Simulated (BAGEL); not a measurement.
# CH5AsB (SMILES C[B][AsH2]): UHF/6-31G(d) (density fitting with qzvpp-jkfit, spherical functions)

What is the vertical doublet–quartet gap of CH5AsB at UHF/6-31G* (density fitting with qzvpp-jkfit, spherical functions)? 

The results are computed with BAGEL 1.2.2.

1 further run of the same task is left out (it didn't finish). Runs told in other sessions of the task aren't counted.

## Step 1: The molecule

CH5AsB has 8 atoms, charge 0, and is taken as a doublet. As SMILES, `C[B][AsH2]`. The shape comes from GFN2-xTB, which is rough for such elements, and wasn't checked as a minimum. This is one conformer, not always the lowest.

Bond lengths: C1–B2 1.555 Å, B2–As3 1.953 Å, C1–H4 1.093 Å, C1–H5 1.094 Å, C1–H6 1.092 Å, As3–H7 1.503 Å, As3–H8 1.519 Å. Angles: C1–B2–As3 132.0°, B2–C1–H4 108.5°, B2–C1–H5 112.3°, B2–C1–H6 115.7°, B2–As3–H7 94.8°, B2–As3–H8 97.6°, H4–C1–H5 106.4°, H4–C1–H6 106.5°, H5–C1–H6 106.9°, H7–As3–H8 89.5°.

## Step 2: The energy at UHF/6-31G(d) (density fitting with qzvpp-jkfit, spherical functions)

Contents of input.json:

```json
{ "bagel": [

{
  "title": "molecule",
  "basis": "6-31gs.json",
  "df_basis": "qzvpp-jkfit",
  "angstrom": true,
  "geometry": [
    { "atom": "C", "xyz": [   -0.532620,    1.184070,   -0.330600 ] },
    { "atom": "B", "xyz": [   -0.561790,   -0.256990,    0.253360 ] },
    { "atom": "As", "xyz": [    0.546980,   -1.827430,   -0.089970 ] },
    { "atom": "H", "xyz": [   -0.817590,    1.136870,   -1.385170 ] },
    { "atom": "H", "xyz": [    0.468660,    1.623330,   -0.300020 ] },
    { "atom": "H", "xyz": [   -1.207910,    1.900140,    0.141950 ] },
    { "atom": "H", "xyz": [    1.799990,   -1.223220,    0.478830 ] },
    { "atom": "H", "xyz": [    0.304270,   -2.536750,    1.231610 ] }
  ]
},
{ "title": "uhf", "nopen": 1 },
{ "title": "print", "file": "orbitals.molden", "orbitals": true }

]}
```

The basis set 6-31G* is read from a file made from the Basis Set Exchange's data (not shown).

The run is started by

```sh
$ BAGEL_NUM_THREADS=1 BAGEL input.json > input.out
```

The log of the run:

```text
* using 1 threads per process

  ===============================================================
  ===============================================================

  *** Geometry ***

  { "atom" : "C", "xyz" : [     -1.006506,      2.237568,     -0.624743 ] },
  { "atom" : "B", "xyz" : [     -1.061629,     -0.485641,      0.478781 ] },
  { "atom" : "As", "xyz" : [      1.033642,     -3.453342,     -0.170019 ] },
  { "atom" : "H", "xyz" : [     -1.545021,      2.148373,     -2.617592 ] },
  { "atom" : "H", "xyz" : [      0.885639,      3.067649,     -0.566956 ] },
  { "atom" : "H", "xyz" : [     -2.282619,      3.590744,      0.268247 ] },
  { "atom" : "H", "xyz" : [      3.401488,     -2.311551,      0.904858 ] },
  { "atom" : "H", "xyz" : [      0.574987,     -4.793763,      2.327406 ] },

  Number of auxiliary basis functions:      506

  Since a DF basis is specified, we compute 2- and 3-index integrals:
    o Being stored without compression. Storage requirement is 0.020 GB

  Number of basis functions:       70
  Number of electrons      :       49

    * METHOD: MOLECULE                             0.15

  *** Open-shell HF ***

  === Nuclear Repulsion ===
   142.8979522940

      * DIIS with orbital gradients will be used.

  === UHF iteration (6-31gs.json) ===
      0      -2299.19480509          0.02455652           0.06
      1      -2299.27447831          0.00931907           0.06
      2      -2299.28722861          0.00410937           0.06
      3      -2299.28971958          0.00140056           0.06
      4      -2299.29066949          0.00036081           0.06
      5      -2299.29076507          0.00017914           0.06
      6      -2299.29080269          0.00004530           0.06
      7      -2299.29081063          0.00002198           0.06
      8      -2299.29081413          0.00001194           0.06
      9      -2299.29081550          0.00000705           0.06
     10      -2299.29081599          0.00000389           0.06
     11      -2299.29081607          0.00000235           0.06
     12      -2299.29081608          0.00000163           0.06
     13      -2299.29081608          0.00000104           0.06
     14      -2299.29081609          0.00000062           0.06
     15      -2299.29081609          0.00000036           0.06
     16      -2299.29081609          0.00000021           0.06
     17      -2299.29081609          0.00000011           0.06
     18      -2299.29081609          0.00000007           0.06
     19      -2299.29081609          0.00000004           0.06
     20      -2299.29081609          0.00000002           0.06
     21      -2299.29081609          0.00000001           0.06
     22      -2299.29081609          0.00000001           0.06
    * SCF iteration converged.

    * S^2 (UHF) is 0.7561

    * Permanent dipole moment:
           (   -0.030009,    -0.445632,    -0.034144) a.u.

    * METHOD: UHF                                  1.48

    * METHOD: PRINT                                0.01

  ===============================================================
```

Run time: 1.8 s. Hardware: 1 thread of AMD EPYC 9B45 (Zen 5), shared host.

## Step 3: The quartet, same level

input.json: that of step 2 with these lines changed.

```diff
@@ -18,3 +18,3 @@
 },
-{ "title": "uhf", "nopen": 1 },
+{ "title": "uhf", "nopen": 3 },
 { "title": "print", "file": "orbitals.molden", "orbitals": true }
```

The basis set 6-31G* is read from a file made from the Basis Set Exchange's data (not shown).

The run is started by

```sh
$ BAGEL_NUM_THREADS=1 BAGEL input.json > input.out
```

The log of the run:

```text
* using 1 threads per process

  ===============================================================
  ===============================================================

  *** Geometry ***

  { "atom" : "C", "xyz" : [     -1.006506,      2.237568,     -0.624743 ] },
  { "atom" : "B", "xyz" : [     -1.061629,     -0.485641,      0.478781 ] },
  { "atom" : "As", "xyz" : [      1.033642,     -3.453342,     -0.170019 ] },
  { "atom" : "H", "xyz" : [     -1.545021,      2.148373,     -2.617592 ] },
  { "atom" : "H", "xyz" : [      0.885639,      3.067649,     -0.566956 ] },
  { "atom" : "H", "xyz" : [     -2.282619,      3.590744,      0.268247 ] },
  { "atom" : "H", "xyz" : [      3.401488,     -2.311551,      0.904858 ] },
  { "atom" : "H", "xyz" : [      0.574987,     -4.793763,      2.327406 ] },

  Number of auxiliary basis functions:      506

  Since a DF basis is specified, we compute 2- and 3-index integrals:
    o Being stored without compression. Storage requirement is 0.020 GB

  Number of basis functions:       70
  Number of electrons      :       49

    * METHOD: MOLECULE                             0.16

  *** Open-shell HF ***

  === Nuclear Repulsion ===
   142.8979522940

      * DIIS with orbital gradients will be used.

  === UHF iteration (6-31gs.json) ===
      0      -2299.01663769          0.02738832           0.06
      1      -2299.11652416          0.01164194           0.06
      2      -2299.13964745          0.00639652           0.06
      3      -2299.14579717          0.00234682           0.06
      4      -2299.14887893          0.00081645           0.06
      5      -2299.14928342          0.00042867           0.06
      6      -2299.14947884          0.00023674           0.06
      7      -2299.14955144          0.00017267           0.06
      8      -2299.14960456          0.00011299           0.06
      9      -2299.14963464          0.00005123           0.06
     10      -2299.14963964          0.00002466           0.06
     11      -2299.14964075          0.00001343           0.06
     12      -2299.14964111          0.00000775           0.06
     13      -2299.14964125          0.00000393           0.06
     14      -2299.14964128          0.00000227           0.06
     15      -2299.14964128          0.00000153           0.06
     16      -2299.14964129          0.00000108           0.06
     17      -2299.14964129          0.00000075           0.06
     18      -2299.14964129          0.00000052           0.06
     19      -2299.14964129          0.00000035           0.06
     20      -2299.14964129          0.00000021           0.06
     21      -2299.14964129          0.00000013           0.06
     22      -2299.14964129          0.00000007           0.06
     23      -2299.14964129          0.00000005           0.06
     24      -2299.14964129          0.00000003           0.06
     25      -2299.14964129          0.00000002           0.06
     26      -2299.14964129          0.00000001           0.06
     27      -2299.14964129          0.00000001           0.06
     28      -2299.14964129          0.00000001           0.06
    * SCF iteration converged.

    * S^2 (UHF) is 3.7747

    * Permanent dipole moment:
           (   -0.915748,     1.185969,     0.335049) a.u.

    * METHOD: UHF                                  1.89

    * METHOD: PRINT                                0.01

  ===============================================================
```

It took 2.2 s on 1 thread of AMD EPYC 9B45 (Zen 5), shared host.

## Step 4: Results

At UHF/6-31G* (density fitting with qzvpp-jkfit, spherical functions):

| quantity | value |
| --- | --- |
| doublet: total energy | -2299.29082 Eh |
| doublet: dipole moment | 1.14 D |
| doublet: ⟨S²⟩ | 0.756 |
| quartet: total energy | -2299.14964 Eh |
| quartet: dipole moment | 3.90 D |
| quartet: ⟨S²⟩ | 3.775 |
| vertical energy of the quartet above the doublet | 3.842 eV |

**Reading.** At this shape the quartet lies 3.84 eV (371 kJ/mol) above the doublet.
